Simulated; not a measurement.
# ZrCl4: the cost of one run

Program: an electronic-structure code. Level of theory: DFT PBE+D3(BJ), scalar-relativistic, plane waves, PAW. These are calculated values, not measurements.

3 further runs of the same task are left out: 3 set aside as unsound or not needed.

## Step 1: The starting structure

It takes space group P2/c (No. 13, monoclinic). Conventional cell: a = 6.361 Å, b = 7.407 Å, c = 6.256 Å, α = 90.00°, β = 109.30°, γ = 90.00°. Zr (site symmetry 2) has 6 Cl at 2.31 to 2.66 Å as nearest neighbours. Around Cl (site symmetry 1) lie 2 Zr at 2.50 to 2.66 Å. Around Cl (site symmetry 1) lie 1 Zr at 2.31 Å.

As a file:

```cif
data_structure
_symmetry_space_group_name_H-M 'P 1'
_symmetry_Int_Tables_number 1
_cell_length_a 6.3610
_cell_length_b 7.4070
_cell_length_c 6.2560
_cell_angle_alpha 90.000
_cell_angle_beta 109.300
_cell_angle_gamma 90.000
_cell_volume 278.19
loop_
_atom_site_label
_atom_site_type_symbol
_atom_site_fract_x
_atom_site_fract_y
_atom_site_fract_z
_atom_site_occupancy
Zr1 Zr 0.00000 0.16410 0.25000 1
Zr2 Zr 0.00000 0.83590 0.75000 1
Cl1 Cl 0.22630 0.10760 0.99780 1
Cl2 Cl 0.77370 0.10760 0.50220 1
Cl3 Cl 0.77370 0.89240 0.00220 1
Cl4 Cl 0.22630 0.89240 0.49780 1
Cl5 Cl 0.74480 0.36290 0.02050 1
Cl6 Cl 0.25520 0.36290 0.47950 1
Cl7 Cl 0.25520 0.63710 0.97950 1
Cl8 Cl 0.74480 0.63710 0.52050 1
```

Source of the structure: the Crystallography Open Database.

(A quick probe on a coarse mesh, which set the mesh and smearing, is not shown.)

## Step 3: Full relaxation

Contents of input.yaml:

```yaml
crystal:
  lattice:
    - [6.361, 0.0, 0.0]
    - [0.0, 7.407, 0.0]
    - [-2.0676980408, 0.0, 5.9044187531]
  atoms:
    - { symbol: Zr, position: [0.0, 0.1641, 0.25] }
    - { symbol: Zr, position: [0.0, 0.8359, 0.75] }
    - { symbol: Cl, position: [0.2263, 0.1076, 0.9978] }
    - { symbol: Cl, position: [0.7737, 0.1076, 0.5022] }
    - { symbol: Cl, position: [0.7737, 0.8924, 0.0022] }
    - { symbol: Cl, position: [0.2263, 0.8924, 0.4978] }
    - { symbol: Cl, position: [0.7448, 0.3629, 0.0205] }
    - { symbol: Cl, position: [0.2552, 0.3629, 0.4795] }
    - { symbol: Cl, position: [0.2552, 0.6371, 0.9795] }
    - { symbol: Cl, position: [0.7448, 0.6371, 0.5205] }
basis:
  ecutwfc: 420
kpoints:
  mp_grid: { grid: [4, 4, 4] }
hamiltonian:
  xc: pbe
  dispersion: d3bj
scf:
  occupations: { method: gaussian, width: 0.02 }
output:
  forces: true
  stress: true
  eigenvalues: true
  write_density: true
  write_potential: true
  elf: true
  volumetric_format: npy
relax:
  adjacent_minimum: "off"
  f_tol: 0.02
  max_steps: 70
  cell: { stress_tol: 0.1 }
```

Launch:

```bash
$ dft run input.yaml --threads 2 --pin off --max-ram 5120MiB --backend cpu --events-out ev --progress --plain --runs-dir out
```

What time and memory should one allow on 2 threads of Arm Neoverse V1, shared host?

About 75 s, with a peak of 0.72 GiB.
